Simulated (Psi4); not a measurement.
# MP2/heavy-aug-cc-pVDZ (density fitting, density fitting for correlation, sweep point 3) run of [SiF5]− (SMILES F[Si-](F)(F)(F)F)

What is the vertical ionisation energy of [SiF5]− at MP2/heavy-aug-cc-pVDZ (density fitting, density fitting for correlation, sweep point 3)? The job is set up through a Python script.

Program for the calculation: Psi4 1.11.

### 1 The molecule

The species is [SiF5]− (6 atoms), meant as a singlet with charge -1. SMILES: `F[Si-](F)(F)(F)F`. The coordinates come from a PBE0-D4/def2-TZVPD relaxation.

Bond lengths: F1–Si2 1.669 Å, Si2–F3 1.628 Å, Si2–F4 1.628 Å, Si2–F5 1.669 Å, Si2–F6 1.627 Å. Angles: F1–Si2–F3 90.0°, F1–Si2–F4 90.0°, F1–Si2–F5 180.0°, F1–Si2–F6 90.0°, F3–Si2–F4 120.0°, F3–Si2–F5 90.0°, F3–Si2–F6 120.0°, F4–Si2–F5 90.0°, F4–Si2–F6 120.0°, F5–Si2–F6 90.0°.

### 2 A single-point energy at MP2/heavy-aug-cc-pVDZ (density fitting, density fitting for correlation, sweep point 3)

File calc.py:

```python
import psi4

psi4.set_memory(1600000000)
psi4.set_num_threads(1)
psi4.set_output_file('run.log', False)

molecule = psi4.geometry("""
-1 1
F     -1.35474466    -2.09003709     1.93413469
Si     0.00000000     0.00000000     0.00000000
F     -2.77166131     1.10265519    -0.74908744
F      1.23115657    -2.30244231    -1.62554241
F      1.35398877     2.08965915    -1.93507955
F      1.54107165     1.20016506     2.37538574
units au
symmetry c1
""")

psi4.set_options({
    'basis': 'heavy-aug-cc-pVDZ',
    'puream': True,
    'scf_type': 'df',
    'num_frozen_docc': 10,
})

e, wfn = psi4.energy("mp2", return_wfn=True)
print(f'total energy {e:.8f} hartree = {e * 27.211386:.5f} eV')
```

Run with:

```console
$ python calc.py
```

run.log:

```text
[...]
  Running in c1 symmetry.
[...]
  Nuclear repulsion =  371.609766916159685
[...]
  Multiplicity = 1
[...]
  Nalpha       = 30
  Nbeta        = 30
[...]
    Number of basis functions: 142
[...]
   @DF-RHF iter   1:  -786.39900053449492   -1.42002e+00   4.76336e-03 DIIS/ADIIS
[...]
   @DF-RHF iter   9:  -786.54807099407594   -6.48015e-11   8.62647e-09 DIIS
[...]
    Orbital Energies [Eh]
    ---------------------
    Doubly Occupied:
       1A    -68.751836     2A    -26.103839     3A    -26.103791
       4A    -26.103781     5A    -26.067809     6A    -26.067801
       7A     -6.069804     8A     -4.180847     9A     -4.180844
      10A     -4.178758    11A     -1.427689    12A     -1.393249
      13A     -1.393212    14A     -1.359456    15A     -1.342019
      16A     -0.626091    17A     -0.542322    18A     -0.542317
      19A     -0.538050    20A     -0.500173    21A     -0.500162
      22A     -0.470701    23A     -0.470662    24A     -0.443301
      25A     -0.436339    26A     -0.421188    27A     -0.412574
      28A     -0.412572    29A     -0.393202    30A     -0.393158
[...]
  @DF-RHF Final Energy:  -786.54807099407594
   => Energetics <=
    Nuclear Repulsion Energy =            371.6097669161596855
    One-Electron Energy =               -1852.6605868197300424
    Two-Electron Energy =                 694.5027489094943576
    Total Energy =                       -786.5480709940759425
[...]
 Multipole Moments:
 ------------------------------------------------------------------------------------
     Multipole            Electronic (a.u.)      Nuclear  (a.u.)        Total (a.u.)
 ------------------------------------------------------------------------------------
 L = 1.  Multiply by 2.5417464519 to convert [e a0] to [Debye]
 Dipole X            :          0.0001357            0.0000218            0.0001575
 Dipole Y            :          0.0000763            0.0000000            0.0000763
 Dipole Z            :          0.0002009            0.0000218            0.0002227
 Magnitude           :                                                    0.0002832
[...]
```

The script printed:

```text
total energy -787.68566855 hartree = -21434.01877 eV
```

Run time: 3.6 s. Hardware: 1 thread of Intel Xeon at 2.60GHz (Ice Lake), shared host; peak memory 0.34 GiB.

### 3 Doublet neutral SiF5, same level

File job.py:

```python
import psi4

psi4.set_memory('1600 MB')
psi4.set_num_threads(1)
psi4.core.set_output_file('output.dat', False)

geom = psi4.geometry("""
0 2
F     -1.35474466    -2.09003709     1.93413469
Si     0.00000000     0.00000000     0.00000000
F     -2.77166131     1.10265519    -0.74908744
F      1.23115657    -2.30244231    -1.62554241
F      1.35398877     2.08965915    -1.93507955
F      1.54107165     1.20016506     2.37538574
units au
symmetry c1
""")

psi4.set_options({
    'basis': 'heavy-aug-cc-pVDZ',
    'reference': 'uhf',
    'puream': True,
    'scf_type': 'df',
    'num_frozen_docc': 10,
    'maxiter': 100,
})

E, wfn = psi4.energy("mp2", return_wfn=True)
print('E =', round(E, 9))
```

Run with:

```console
$ python job.py
```

output.dat:

```text
[...]
  Running in c1 symmetry.
[...]
  Nuclear repulsion =  371.609766916159685
[...]
  Multiplicity = 2
[...]
  Nalpha       = 30
  Nbeta        = 29
[...]
    Number of basis functions: 142
[...]
   @DF-UHF iter   1:  -786.10539806462020   -1.12642e+00   3.54223e-03 DIIS/ADIIS
[...]
   @DF-UHF iter  64:  -786.21224793699980   -5.22959e-11   9.99048e-09 DIIS
[...]
   @S^2 Observed:                7.860466315E-01
[...]
    Orbital Energies [Eh]
    ---------------------
    Alpha Occupied:
       1A    -69.019866     2A    -26.453322     3A    -26.453309
       4A    -26.365831     5A    -26.365748     6A    -26.327686
       7A     -6.337914     8A     -4.448906     9A     -4.448020
      10A     -4.447784    11A     -1.749960    12A     -1.735957
      13A     -1.649837    14A     -1.648389    15A     -1.615622
      16A     -0.911762    17A     -0.862957    18A     -0.855954
      19A     -0.854906    20A     -0.813223    21A     -0.805349
      22A     -0.753765    23A     -0.744385    24A     -0.725215
      25A     -0.710656    26A     -0.708840    27A     -0.707076
      28A     -0.704608    29A     -0.673029    30A     -0.665589
    Alpha Virtual:
[...]
  @DF-UHF Final Energy:  -786.21224793699980
   => Energetics <=
    Nuclear Repulsion Energy =            371.6097669161596855
    One-Electron Energy =               -1836.2416913363758795
    Two-Electron Energy =                 678.4196764832163353
    Total Energy =                       -786.2122479369998018
  UHF NO Occupations:
  HONO-2 :   28  A 1.9980783
  HONO-1 :   29  A 1.9858696
  HONO-0 :   30  A 1.0000000
  LUNO+0 :   31  A 0.0141304
  LUNO+1 :   32  A 0.0019217
[...]
 Multipole Moments:
 ------------------------------------------------------------------------------------
     Multipole            Electronic (a.u.)      Nuclear  (a.u.)        Total (a.u.)
 ------------------------------------------------------------------------------------
 L = 1.  Multiply by 2.5417464519 to convert [e a0] to [Debye]
 Dipole X            :         -0.0732555            0.0000218           -0.0732337
 Dipole Y            :         -0.0573687            0.0000000           -0.0573687
 Dipole Z            :         -0.1131757            0.0000218           -0.1131539
 Magnitude           :                                                    0.1464860
[...]
```

Standard output:

```text
E = -787.367271017
```

Run time: 9.6 s. Hardware: 1 thread of Intel Xeon at 2.60GHz (Ice Lake), shared host; peak memory 0.33 GiB.

### 4 Summary of results

At MP2/heavy-aug-cc-pVDZ (density fitting, density fitting for correlation, sweep point 3), 10 core orbitals frozen:

| quantity | value |
| --- | --- |
| singlet [SiF5]−: total energy | -787.68567 Eh |
| singlet [SiF5]−: HOMO energy (Hartree–Fock orbitals) | -10.70 eV |
| singlet [SiF5]−: LUMO energy (Hartree–Fock orbitals) | 5.04 eV |
| singlet [SiF5]−: HOMO–LUMO gap (to an unbound level, set by the basis) | 15.73 eV |
| singlet [SiF5]−: correlation energy (10 core orbitals frozen) | -1137.6 mEh |
| doublet neutral SiF5: total energy | -787.36727 Eh |
| doublet neutral SiF5: HOMO energy (Hartree–Fock orbitals) (highest over α and β) | -12.58 eV |
| doublet neutral SiF5: LUMO energy (Hartree–Fock orbitals) (lowest over α and β) | -7.55 eV |
| doublet neutral SiF5: correlation energy (10 core orbitals frozen) | -1155.0 mEh |
| doublet neutral SiF5: ⟨S²⟩ of the reference determinant | 0.786 |
| vertical detachment energy (to the doublet neutral) | 8.664 eV |

Removing an electron at fixed nuclei costs 8.66 eV (200 kcal/mol).
